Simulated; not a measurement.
# B2Pb: the cost of one run

Program: an electronic-structure code. Level of theory: DFT PBE, scalar-relativistic, plane waves, PAW. These are calculated values, not measurements.

1 further run of the same task is left out (set aside as unsound or not needed).

**1. The system as given**

It takes space group P6/mmm (No. 191, hexagonal). The conventional cell has a = 3.171 Å, b = 3.171 Å, c = 3.542 Å, α = 90.00°, β = 90.00°, γ = 120.00°. Around Zr (site symmetry 6/mmm) lie 12 B at 2.55 Å. B (site symmetry -6m2) is surrounded by 3 B at 1.83 Å and 6 Zr at 2.55 Å.

As a file:

```
CELL_PARAMETERS angstrom
3.17088 0.00000 0.00000
-1.58544 2.74606 0.00000
0.00000 0.00000 3.54248
ATOMIC_POSITIONS crystal
Zr 0.00000 0.00000 0.00000
B 0.33333 0.66667 0.50000
B 0.66667 0.33333 0.50000
```

It goes back to an entry of the Materials Project.

This cell was relaxed beforehand with the same method: volume 10.28 Å³/atom, gap on the mesh none (metal).

**2. The substitution Zr → Pb**

The start of B2Pb: fractional positions of relaxed ZrB2, cell scaled by 0.944, a guess from tabulated radii.

**3. Probe: one point at the start (B2Pb)**

Input file input.yaml:

```yaml
crystal:
  lattice:
    - [2.9936281013, 0.0, 0.0]
    - [-1.4968140506, 2.5925579852, 0.0]
    - [0.0, 0.0, 3.3444646188]
  atoms:
    - { symbol: Pb, position: [0.0, 0.0, 0.0] }
    - { symbol: B, position: [0.3333333333, 0.6666666667, 0.5] }
    - { symbol: B, position: [0.6666666667, 0.3333333333, 0.5] }
basis:
  ecutwfc: 420
kpoints:
  mp_grid: { grid: [9, 9, 6] }
hamiltonian:
  xc: pbe
scf:
  occupations: { method: gaussian, width: 0.1 }
output:
  forces: true
  stress: true
  eigenvalues: true
```

Command:

```console
> dft run input.yaml --threads 1 --pin off --max-ram 1331MiB --backend cpu --events-out ev --progress --plain --runs-dir out
```

What time and memory should one allow on 1 thread of an Arm CPU, shared host?

About 2.6 s, with a peak of 0.35 GiB.
